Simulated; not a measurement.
# MoS: a trial structure relaxed, part 2 of 3

Where does MoS go from the start given, hexagonal BN type (P6_3/mmc, No. 194)?

DFT PBE, scalar-relativistic, plane waves, PAW. The steps go on from the part before.

### Step 3. Rough relaxation on the coarse mesh

Contents of input.yaml:

```yaml
crystal:
  lattice:
    - [3.4627564847, 0.0, 0.0]
    - [-1.7313782424, 2.9988350828, 0.0]
    - [0.0, 0.0, 9.2117371859]
  atoms:
    - { symbol: Mo, position: [0.3333333333, 0.6666666667, 0.25] }
    - { symbol: Mo, position: [0.6666666667, 0.3333333333, 0.75] }
    - { symbol: S, position: [0.3333333333, 0.6666666667, 0.75] }
    - { symbol: S, position: [0.6666666667, 0.3333333333, 0.25] }
basis:
  ecutwfc: 420
kpoints:
  mp_grid: { grid: [6, 6, 2] }
hamiltonian:
  xc: pbe
scf:
  occupations: { method: gaussian, width: 0.1 }
  lower_state_search: "off"
output:
  forces: true
  stress: true
  eigenvalues: true
relax:
  adjacent_minimum: "off"
  f_tol: 0.04
  max_steps: 70
  cell: { stress_tol: 0.4 }
```

On the command line:

```console
$ dft run input.yaml --threads 1 --pin off --max-ram 2560MiB --backend cpu --events-out ev --progress --plain --runs-dir out
```

Output:

```text
Warning: RAYON_NUM_THREADS=1 ignored (pool sized by the plan → 1); use --threads N
Engine: dft, aarch64-unknown-linux-gnu
Pseudopotentials: kind: paw
Pseudopotential: Mo, paw, valence charge 14, recommended cutoff 420 eV (normal), Mo.paw
Pseudopotential: S, paw, valence charge 6, recommended cutoff 420 eV (normal), S.paw
Functional definition: PBE
  parameter kappa = 0.804
  parameter beta = 0.06672455060314922
  exchange = pbe_x(kappa = kappa, mu = beta*pi^2/3)
  correlation = pbe_c(beta = beta)
Crystal: 4 atoms, lattice volume = 95.657 Å³
Basis set: ecut = 420 eV, 1897 PW (Γ), exchange–correlation on 48×48×128 points (8 copies of the dense FFT grid, shifted against one another)
Bands: 24, of which v1, the nominal top of the filled ones, is band 20 counted from 1 (19 counted from 0)
Symmetry: 24 space group operations
Space group: P63/mmc (ITA 194), of the structure as read, at distance tolerance 4.6e-5 Å
k-points: 14 of 72
Non-local potential: Mo, projectors of the file, l = 0: 3, l = 1: 2, l = 2: 2, l = 3: 1
Non-local potential: S, projectors of the file, l = 0: 2, l = 1: 2, l = 2: 2
PAW form: soft (Blöchl's): semilocal exchange-correlation on the pseudo side does not see the compensation charge
PAW one-centre angular grid: Mo, 590 points (default); XC on 64 Gauss nodes
PAW one-centre angular grid: S, 110 points (default); XC on 64 Gauss nodes
Initial density: superposition of atomic densities (neutral atoms: chi_scale 0, normalization atom), corrected by the library's trained network
Initial wavefunctions: pseudopotential atomic-orbital guess
Functional: x = pbe(κ = 0.804, μ = 0.2195149727645171), c = pbe(β = 0.06672455060314922)
SCF iter   1: F=—  HF=-11708.794096 eV  |F-HF|=—  |Δ(HF+E_count)|=         —  Δρ=1.47e-2  dr2=1.09e-1  ethr=1.77e-3  ⟨swp⟩=6.0  Hψ=1717  notcnv=0
preconditioner: auto → LDOS  [insulator: Δε(μ)=0.186 eV  Ē_g=7.327 eV  σ=0.100 eV  W_gap=0.57  n_scr=24 (ndim 8)  ℏωp=18.6 eV  f_vac=0.166  D(μ)=2.25/eV (n_scr^D=6)  ε∞_Penn≈7.4  β→1.0]
SCF iter   2: F=—  HF=-11708.775593 eV  |F-HF|=—  |Δ(HF+E_count)|=   1.85e-2  Δρ=3.55e-3  dr2=1.30e-2  ethr=2.73e-4  ⟨swp⟩=2.0  Hψ=665  notcnv=0
SCF iter   3: F=—  HF=-11708.776724 eV  |F-HF|=—  |Δ(HF+E_count)|=   1.13e-3  Δρ=1.58e-3  dr2=3.50e-3  ethr=3.25e-5  ⟨swp⟩=2.0  Hψ=510  notcnv=0
SCF iter   4: F=—  HF=-11708.776262 eV  |F-HF|=—  |Δ(HF+E_count)|=   4.62e-4  Δρ=3.78e-4  dr2=1.94e-4  ethr=8.76e-6  ⟨swp⟩=2.0  Hψ=494  notcnv=0
SCF iter   5: F=—  HF=-11708.776300 eV  |F-HF|=—  |Δ(HF+E_count)|=   3.82e-5  Δρ=1.09e-4  dr2=9.62e-6  ethr=4.86e-7  ⟨swp⟩=2.0  Hψ=507  notcnv=0
SCF iter   6: F=—  HF=-11708.776422 eV  |F-HF|=—  |Δ(HF+E_count)|=   1.21e-4  Δρ=1.33e-5  dr2=1.55e-7  ethr=2.41e-8  ⟨swp⟩=2.8  Hψ=614  notcnv=0
SCF iter   7: F=-11708.776422 eV  HF=-11708.776422 eV  |F-HF|=9.77e-9  |Δ(HF+E_count)|=   3.57e-7  Δρ=2.22e-6  dr2=3.01e-9  ethr=2.50e-10  ⟨swp⟩=5.8  Hψ=1416  notcnv=0
SCF 1 converged in 7 iterations: F = -11708.776422 eV  dr2 = 3.01e-9
relax step   1: F+E_penalty+E_count = -11708.77642191 eV  Δ(F+E_penalty+E_count) = +0.000e0 eV  max|allowed force component| = 2.220e-16 eV/Å  Δτ_max = 0.0000 Å  P = +44.462 GPa  Ω = 95.657 Å³  (7 SCF iters, dr2 threshold 1.00e-7 eV, accepted)
Crystal: 4 atoms, lattice volume = 105.223 Å³
Basis set: ecut = 420 eV, 2035 PW (Γ), exchange–correlation on 48×48×128 points (8 copies of the dense FFT grid, shifted against one another)
Initial density: handed on by an earlier stage of this run
Initial wavefunctions: those handed on with the density
iter 1 solved again at ethr=6.15e-4 eV; its pass at ethr=3.10e-3 eV (dr2=2.46e-1 eV) is discarded
SCF iter   1: F=—  HF=-11711.675441 eV  |F-HF|=—  |Δ(HF+E_count)|=         —  Δρ=1.08e-2  dr2=2.46e-1  ethr=6.15e-4  ⟨swp⟩=1.0  Hψ=2112  notcnv=0
preconditioner: auto → LDOS  [metal: Δε(μ)=0.016 eV  Ē_g=6.675 eV  σ=0.100 eV  W_gap=0.09  n_scr=24 (ndim 8)  ℏωp=17.7 eV  f_vac=0.190  D(μ)=6.06/eV (n_scr^D=50)  β→1.0]
SCF iter   2: F=—  HF=-11711.606340 eV  |F-HF|=—  |Δ(HF+E_count)|=   6.91e-2  Δρ=6.62e-3  dr2=3.81e-2  ethr=6.14e-4  ⟨swp⟩=2.3  Hψ=570  notcnv=0
SCF iter   3: F=—  HF=-11711.601622 eV  |F-HF|=—  |Δ(HF+E_count)|=   4.72e-3  Δρ=1.53e-3  dr2=4.69e-3  ethr=9.52e-5  ⟨swp⟩=2.3  Hψ=666  notcnv=0
SCF iter   4: F=—  HF=-11711.601389 eV  |F-HF|=—  |Δ(HF+E_count)|=   2.34e-4  Δρ=8.06e-4  dr2=7.42e-4  ethr=1.17e-5  ⟨swp⟩=2.1  Hψ=500  notcnv=0
SCF iter   5: F=—  HF=-11711.601312 eV  |F-HF|=—  |Δ(HF+E_count)|=   7.62e-5  Δρ=1.82e-4  dr2=7.38e-5  ethr=1.85e-6  ⟨swp⟩=2.1  Hψ=537  notcnv=0
SCF iter   6: F=—  HF=-11711.601512 eV  |F-HF|=—  |Δ(HF+E_count)|=   2.00e-4  Δρ=4.26e-5  dr2=2.12e-6  ethr=1.84e-7  ⟨swp⟩=2.0  Hψ=466  notcnv=0
SCF iter   7: F=-11711.601515 eV  HF=-11711.601515 eV  |F-HF|=1.52e-7  |Δ(HF+E_count)|=   2.58e-6  Δρ=8.14e-6  dr2=5.30e-8  ethr=1.00e-9  ⟨swp⟩=6.9  Hψ=1536  notcnv=0
SCF 2 converged in 7 iterations: F = -11711.601515 eV  dr2 = 5.30e-8
relax step   2: F+E_penalty+E_count = -11711.60151518 eV  Δ(F+E_penalty+E_count) = -2.825e0 eV  max|allowed force component| = 2.961e-16 eV/Å  Δτ_max = 0.0000 Å  P = +20.295 GPa  Ω = 105.223 Å³  energy of the carried Pulay correction = -1.790e-3 eV  (7 SCF iters, dr2 threshold 4.00e-7 eV, accepted)
Crystal: 4 atoms, lattice volume = 109.074 Å³
Basis set: ecut = 420 eV, 2141 PW (Γ), exchange–correlation on 48×48×128 points (8 copies of the dense FFT grid, shifted against one another)
iter 1 solved again at ethr=3.39e-4 eV; its pass at ethr=3.10e-3 eV (dr2=1.36e-1 eV) is discarded
SCF iter   1: F=—  HF=-11712.856124 eV  |F-HF|=—  |Δ(HF+E_count)|=         —  Δρ=8.54e-3  dr2=1.37e-1  ethr=3.39e-4  ⟨swp⟩=1.0  Hψ=2113  notcnv=0
preconditioner: auto → LDOS  [metal: Δε(μ)=0.011 eV  Ē_g=6.234 eV  σ=0.100 eV  W_gap=0.06  n_scr=24 (ndim 8)  ℏωp=17.4 eV  f_vac=0.092  D(μ)=2.87/eV (n_scr^D=24)  β→1.0]
SCF iter   2: F=—  HF=-11712.820714 eV  |F-HF|=—  |Δ(HF+E_count)|=   3.54e-2  Δρ=5.13e-3  dr2=3.31e-2  ethr=3.39e-4  ⟨swp⟩=2.6  Hψ=617  notcnv=0
SCF iter   3: F=—  HF=-11712.813552 eV  |F-HF|=—  |Δ(HF+E_count)|=   7.16e-3  Δρ=6.81e-4  dr2=8.57e-4  ethr=8.28e-5  ⟨swp⟩=2.0  Hψ=595  notcnv=0
SCF iter   4: F=—  HF=-11712.813598 eV  |F-HF|=—  |Δ(HF+E_count)|=   4.58e-5  Δρ=1.55e-4  dr2=2.65e-5  ethr=2.14e-6  ⟨swp⟩=2.1  Hψ=497  notcnv=0
SCF iter   5: F=—  HF=-11712.813881 eV  |F-HF|=—  |Δ(HF+E_count)|=   2.83e-4  Δρ=6.74e-5  dr2=8.34e-6  ethr=6.62e-8  ⟨swp⟩=2.0  Hψ=517  notcnv=0
SCF iter   6: F=-11712.813880 eV  HF=-11712.813880 eV  |F-HF|=1.98e-7  |Δ(HF+E_count)|=   7.23e-7  Δρ=1.45e-5  dr2=1.68e-7  ethr=1.00e-9  ⟨swp⟩=3.1  Hψ=1439  notcnv=0
SCF 3 converged in 6 iterations: F = -11712.813880 eV  dr2 = 1.68e-7
relax step   3: F+E_penalty+E_count = -11712.81388026 eV  Δ(F+E_penalty+E_count) = -1.212e0 eV  max|allowed force component| = 1.856e-16 eV/Å  Δτ_max = 0.0000 Å  P = +5.581 GPa  Ω = 109.074 Å³  energy of the carried Pulay correction = -2.788e-3 eV  (6 SCF iters, dr2 threshold 4.00e-7 eV, accepted)
[... from here on, the SCF cycles and remarks between the steps are left out ...]
relax step   4: F+E_penalty+E_count = -11713.06265745 eV  Δ(F+E_penalty+E_count) = -2.488e-1 eV  max|allowed force component| = 2.290e-16 eV/Å  Δτ_max = 0.0000 Å  P = +0.626 GPa  Ω = 107.338 Å³  energy of the carried Pulay correction = -2.798e-3 eV  (5 SCF iters, dr2 threshold 4.00e-7 eV, accepted)
relax step   5: F+E_penalty+E_count = -11713.20680980 eV  Δ(F+E_penalty+E_count) = -1.442e-1 eV  max|allowed force component| = 3.932e-17 eV/Å  Δτ_max = 0.0000 Å  P = -1.479 GPa  Ω = 103.148 Å³  energy of the carried Pulay correction = -2.354e-3 eV  (6 SCF iters, dr2 threshold 4.00e-7 eV, accepted)
relax step   6: F+E_penalty+E_count = -11713.38833445 eV  Δ(F+E_penalty+E_count) = -1.815e-1 eV  max|allowed force component| = 2.168e-16 eV/Å  Δτ_max = 0.0000 Å  P = -2.564 GPa  Ω = 97.935 Å³  energy of the carried Pulay correction = -1.676e-3 eV  (6 SCF iters, dr2 threshold 4.00e-7 eV, accepted)
relax step   7: F+E_penalty+E_count = -11713.66369507 eV  Δ(F+E_penalty+E_count) = -2.754e-1 eV  max|allowed force component| = 9.483e-17 eV/Å  Δτ_max = 0.0000 Å  P = -3.345 GPa  Ω = 92.387 Å³  energy of the carried Pulay correction = -8.750e-4 eV  (6 SCF iters, dr2 threshold 4.00e-7 eV, accepted)
relax step   8: F+E_penalty+E_count = -11714.05440110 eV  Δ(F+E_penalty+E_count) = -3.907e-1 eV  max|allowed force component| = 6.708e-17 eV/Å  Δτ_max = 0.0000 Å  P = -3.949 GPa  Ω = 86.930 Å³  energy of the carried Pulay correction = -1.828e-5 eV  (6 SCF iters, dr2 threshold 4.00e-7 eV, accepted)
relax step   9: F+E_penalty+E_count = -11714.57272811 eV  Δ(F+E_penalty+E_count) = -5.183e-1 eV  max|allowed force component| = 1.434e-16 eV/Å  Δτ_max = 0.0000 Å  P = -4.240 GPa  Ω = 81.450 Å³  energy of the carried Pulay correction = +9.087e-4 eV  (7 SCF iters, dr2 threshold 4.00e-7 eV, accepted)
relax step  10: F+E_penalty+E_count = -11715.20625099 eV  Δ(F+E_penalty+E_count) = -6.335e-1 eV  max|allowed force component| = 1.521e-16 eV/Å  Δτ_max = 0.0000 Å  P = -3.710 GPa  Ω = 76.103 Å³  energy of the carried Pulay correction = +1.878e-3 eV  (7 SCF iters, dr2 threshold 4.00e-7 eV, accepted)
relax step  11: F+E_penalty+E_count = -11715.59167078 eV  Δ(F+E_penalty+E_count) = -3.854e-1 eV  max|allowed force component| = 1.457e-16 eV/Å  Δτ_max = 0.0000 Å  P = +1.490 GPa  Ω = 70.578 Å³  energy of the carried Pulay correction = +2.974e-3 eV  (6 SCF iters, dr2 threshold 4.00e-7 eV, accepted)
relax step  12: F+E_penalty+E_count = -11715.59746521 eV  Δ(F+E_penalty+E_count) = -5.794e-3 eV  max|allowed force component| = 9.931e-17 eV/Å  Δτ_max = 0.0000 Å  P = +1.280 GPa  Ω = 70.514 Å³  energy of the carried Pulay correction = +2.961e-3 eV  (6 SCF iters, dr2 threshold 4.00e-7 eV, accepted)
relax step  13: F+E_penalty+E_count = -11715.59967296 eV  Δ(F+E_penalty+E_count) = -2.208e-3 eV  max|allowed force component| = 8.327e-17 eV/Å  Δτ_max = 0.0000 Å  P = +0.133 GPa  Ω = 71.049 Å³  energy of the carried Pulay correction = +2.828e-3 eV  (6 SCF iters, dr2 threshold 4.00e-7 eV, accepted)
relax step  14: F+E_penalty+E_count = -11715.61335394 eV  Δ(F+E_penalty+E_count) = -1.368e-2 eV  max|allowed force component| = 1.116e-16 eV/Å  Δτ_max = 0.0000 Å  P = +0.436 GPa  Ω = 71.049 Å³  stress off target by 6.15e-1 GPa  SCF on the basis re-selected at this cell (its energy is not comparable with the rows above)  (6 SCF iters)
relax step  15: F+E_penalty+E_count = -11715.61370448 eV  Δ(F+E_penalty+E_count) = -3.505e-4 eV  max|allowed force component| = 1.944e-16 eV/Å  Δτ_max = 0.0000 Å  P = +0.007 GPa  Ω = 71.241 Å³  energy of the carried Pulay correction = -2.942e-5 eV  (6 SCF iters, dr2 threshold 4.00e-7 eV, accepted)
iter 1 solved again at ethr=1.36e-7 eV; its pass at ethr=3.10e-3 eV (dr2=5.44e-5 eV) is discarded
SCF iter   1: F=—  HF=-11715.613603 eV  |F-HF|=—  |Δ(HF+E_count)|=         —  Δρ=3.79e-5  dr2=2.27e-8  ethr=1.36e-7  ⟨swp⟩=3.1  Hψ=2377  notcnv=0
eigensolver tolerance schedule: the retry pair's looser diagonalisation over-reported the residual by 2396.68 of it (diagonalisation noise at 0.12 of the residual, at the tolerance the schedule requests for it); recorded, not acted on — ethr = c·dr2/N_el stays at c = 1.0e-1
preconditioner: auto → Resta (q_TF=auto, 2.478 Å⁻¹)  ε∞=10.9  [insulator: Δε(μ)=0.162 eV  Ē_g=6.833 eV  σ=0.100 eV  W_gap=0.56  n_scr=22 (ndim 8)  ℏωp=21.6 eV  f_vac=0.001  D(μ)=1.99/eV (n_scr^D=20)  ε∞_Penn≈10.9]
SCF iter   2: F=—  HF=-11715.613720 eV  |F-HF|=—  |Δ(HF+E_count)|=   1.17e-4  Δρ=1.92e-5  dr2=5.79e-9  ethr=5.68e-11  ⟨swp⟩=2.7  Hψ=648  notcnv=0
iter 3 did not close the SCF: its close was put off for the readings that it lacked (scf_convergence_deferred on its scf_iter line)
SCF iter   3: F=-11715.613723 eV  HF=-11715.613723 eV  |F-HF|=1.40e-8  |Δ(HF+E_count)|=   2.57e-6  Δρ=1.48e-6  dr2=1.00e-10  ethr=1.45e-11  ⟨swp⟩=1.0  Hψ=336  notcnv=0
iter 4 did not close the SCF: its close was put off for the readings that it lacked (scf_convergence_deferred on its scf_iter line)
SCF iter   4: F=-11715.613723 eV  HF=-11715.613723 eV  |F-HF|=1.82e-12  |Δ(HF+E_count)|=   1.40e-8  Δρ=2.33e-7  dr2=1.57e-11  ethr=1.00e-12  ⟨swp⟩=1.1  Hψ=337  notcnv=0
iter 5 did not close the SCF: its close was put off for the readings that it lacked (scf_convergence_deferred on its scf_iter line)
SCF iter   5: F=-11715.613723 eV  HF=-11715.613723 eV  |F-HF|=1.82e-12  |Δ(HF+E_count)|=  1.82e-12  Δρ=9.87e-8  dr2=3.54e-12  ethr=1.00e-12  ⟨swp⟩=1.0  Hψ=336  notcnv=0
iter 6 did not close the SCF: its close was put off for the readings that it lacked (scf_convergence_deferred on its scf_iter line)
SCF iter   6: F=-11715.613723 eV  HF=-11715.613723 eV  |F-HF|=0.00e0  |Δ(HF+E_count)|=  5.46e-12  Δρ=1.59e-8  dr2=2.32e-13  ethr=1.00e-12  ⟨swp⟩=1.0  Hψ=336  notcnv=0
SCF iter   7: F=-11715.613723 eV  HF=-11715.613723 eV  |F-HF|=0.00e0  |Δ(HF+E_count)|=  1.82e-12  Δρ=1.49e-8  dr2=7.09e-14  ethr=1.00e-12  ⟨swp⟩=1.0  Hψ=728  notcnv=0
SCF 16 converged in 7 iterations: F = -11715.613723 eV  dr2 = 7.09e-14
relax step  16: F+E_penalty+E_count = -11715.61372290 eV  Δ(F+E_penalty+E_count) = -1.842e-5 eV  max|allowed force component| = 1.758e-16 eV/Å  Δτ_max = 0.0000 Å  P = +0.007 GPa  Ω = 71.241 Å³  stress off target by 9.95e-3 GPa  SCF on the basis re-selected at this cell (its energy is not comparable with the rows above)  (7 SCF iters)
basis re-selected at this cell: Δ(F+E_penalty+E_count) = -1.842e-5 eV, ΔP = +0.000 GPa vs the last step (what re-selecting the basis moved, of the pressure what is left beyond the Pulay correction that the steps carried, after the strain that the cell walked since its last selection, with what the two solves' SCF thresholds leave and, on support functions, any second-order correction that the steps lacked; it is no measure of the basis error at this ecutwfc). This SCF's stress stands 9.95e-3 GPa from its target on what of the cell is left free (relax.cell.stress_tol is 4.00e-1 GPa) and its largest allowed force component is 1.76e-16 eV/Å (relax.f_tol is 4.00e-2 eV/Å): within both
SCF converged after 7 iterations
Free energy (F): -11715.613723 eV
Harris-Foulkes:  -11715.613723 eV  (|F-HF|=0.00e0)
Internal energy: -11715.603764 eV  (E = F + TS)
E sigma→0 (E₀):  -11715.608743 eV
Entropy (-TS):   -0.009959 eV (-2.490 meV/atom)
Fermi energy:    13.621891 eV
--- Per-component energies (eV) ---
  E_band       = -263.491970
  E_kinetic    = 1106.637044
  E_local      = -2605.410862  (includes V_loc(G=0)·N_el)
  E_nonlocal   = 345.682010
  E_hartree    = 911.970900
  E_xc         = -561.880734
  E_vxc        = -634.098599  (∫ρ·V_xc dr)
  E_paw        = -7605.132780  (= ΣΔE_a)
  E_vpaw       = -300.243443  (= ΣTr[D̂ρ^β])
  E_aug_tail   = 0.000077  (compensation charges beyond the density's cutoff)
  E_ewald      = -3307.469418
  E_smearing   = -0.009959  (= −TS)
  E_closure    = 0.000000  (closes the sum)
  Σ components = -11715.613723   (vs F -11715.613723, Δ=0.00e0)
--- Forces (eV/Å), atoms counted from 1 ---
  atom   1  Mo     0.00000000    -0.00000000     0.00000000
  atom   2  Mo    -0.00000000     0.00000000    -0.00000000
  atom   3  S     -0.00000000     0.00000000    -0.00000000
  atom   4  S      0.00000000     0.00000000     0.00000000
  max |Σ_I F_I| component: 7.40e-17 eV/Å
--- Stress (GPa, compression-positive) ---
        0.009951       0.000000       0.000000
       -0.000000       0.009951       0.000000
        0.000000       0.000000       0.001813
  P = ⅓ Tr σ = 0.0072 GPa (0.072 kbar)
--- Band table (eV; the first three rows and the last of 14) ---
  k-point 0: bands = ["-47.6457", "-47.6255", "-21.8821", "-21.8404", "-21.8404", "-21.7853", "-21.7853", "-21.7076", "-2.0459", "-1.0162", "7.3737", "7.3737", "7.3855", "7.5819", "7.5819", "10.8810", "11.5212", "11.5212", "11.8600", "13.8831", "13.8831", "15.3255", "15.6130", "17.0951"]
  k-point 1: bands = ["-47.6356", "-47.6356", "-21.8128", "-21.8128", "-21.8128", "-21.8128", "-21.7988", "-21.7988", "-1.3505", "-1.3505", "7.2660", "7.2660", "7.3150", "7.3150", "7.3150", "7.3150", "13.1928", "13.1928", "13.1928", "13.1928", "15.0078", "15.0078", "17.5893", "17.5893"]
  k-point 2: bands = ["-47.6440", "-47.6262", "-21.8709", "-21.8516", "-21.8458", "-21.8009", "-21.7856", "-21.7171", "-1.8629", "-0.9386", "7.2367", "7.4267", "7.5166", "7.5446", "7.9304", "9.8926", "11.3152", "12.0418", "12.4605", "14.0563", "14.1357", "15.3050", "15.6209", "16.1365"]
  k-point 13: bands = ["-47.6333", "-47.6333", "-21.9114", "-21.9114", "-21.8389", "-21.8389", "-21.7412", "-21.7412", "-0.6791", "-0.6791", "6.3749", "6.3749", "8.1927", "8.1927", "8.2214", "8.2214", "11.3626", "11.3626", "13.2369", "13.2369", "14.1392", "14.1392", "14.6310", "14.6310"]
--- Relaxed structure (14 steps of the walk, 14 accepted, 2 SCFs on fresh bases) ---
  F+E_penalty+E_count = -11715.61372290 eV   max|allowed force component| = 1.758e-16 eV/Å   (the final SCF, on the basis selected at the relaxed cell)
  cell:  # Å, volume = 71.2412 Å³
    - [4.002133578434611, 3.336391230484222e-11, 0.0]
    - [-2.0010667892461997, 3.4659493482464128, 0.0]
    - [0.0, 0.0, 5.135912154298963]
  atoms:
    - { symbol: Mo, position: [0.33333333333333326, 0.6666666666666667, 0.25000000000000006] }
    - { symbol: Mo, position: [0.6666666666666667, 0.33333333333333337, 0.7500000000000001] }
    - { symbol: S, position: [0.33333333333333326, 0.6666666666666667, 0.7500000000000001] }
    - { symbol: S, position: [0.6666666666666667, 0.33333333333333337, 0.25000000000000006] }
```

Wall time 33 s (1 thread of Arm Neoverse V1, shared host); peak memory 0.35 GiB.

Step by step:

| step | E - E(step 1) (eV/cell) | largest force component (eV/Å) | pressure (GPa) | volume (Å³) |
| --- | --- | --- | --- | --- |
| 1 | 0.0000 | 0.0000 | 44.46 | 95.66 |
| 2 | -2.8251 | 0.0000 | 20.29 | 105.22 |
| 3 | -4.0375 | 0.0000 | 5.58 | 109.07 |
| 4 | -4.2862 | 0.0000 | 0.63 | 107.34 |
| 5 | -4.4304 | 0.0000 | -1.48 | 103.15 |
| 6 | -4.6119 | 0.0000 | -2.56 | 97.93 |
| 7 | -4.8873 | 0.0000 | -3.34 | 92.39 |
| 8 | -5.2780 | 0.0000 | -3.95 | 86.93 |
| 9 | -5.7963 | 0.0000 | -4.24 | 81.45 |
| 10 | -6.4298 | 0.0000 | -3.71 | 76.10 |
| 11 | -6.8152 | 0.0000 | 1.49 | 70.58 |
| 12 | -6.8210 | 0.0000 | 1.28 | 70.51 |
| 13 | -6.8233 | 0.0000 | 0.13 | 71.05 |
| 14 | -6.8369 | 0.0000 | 0.44 | 71.05 |
| 15 | -6.8373 | 0.0000 | 0.01 | 71.24 |
| 16 | -6.8373 | 0.0000 | 0.01 | 71.24 |

Step 1 is the start. Steps 14, 16 each repeat the geometry before them on a plane-wave basis chosen anew, so the energy can jump there without any move.

|  | before | after | change |
| --- | --- | --- | --- |
| a (Å) | 3.463 | 4.002 | +15.6 % |
| b (Å) | 3.463 | 4.002 | +15.6 % |
| c (Å) | 9.212 | 5.136 | -44.2 % |
| volume (Å³/atom) | 23.91 | 17.81 | -25.5 % |
| shortest distance (Å) | 1.999 | 2.311 | +15.6 % |
| space group (0.01 Å) | P6_3/mmc | P6_3/mmc | same |

Forces and stress were held to the start's 24 operations: a distortion of lower symmetry was not tested.

(Part 2 of 3 ends here.)
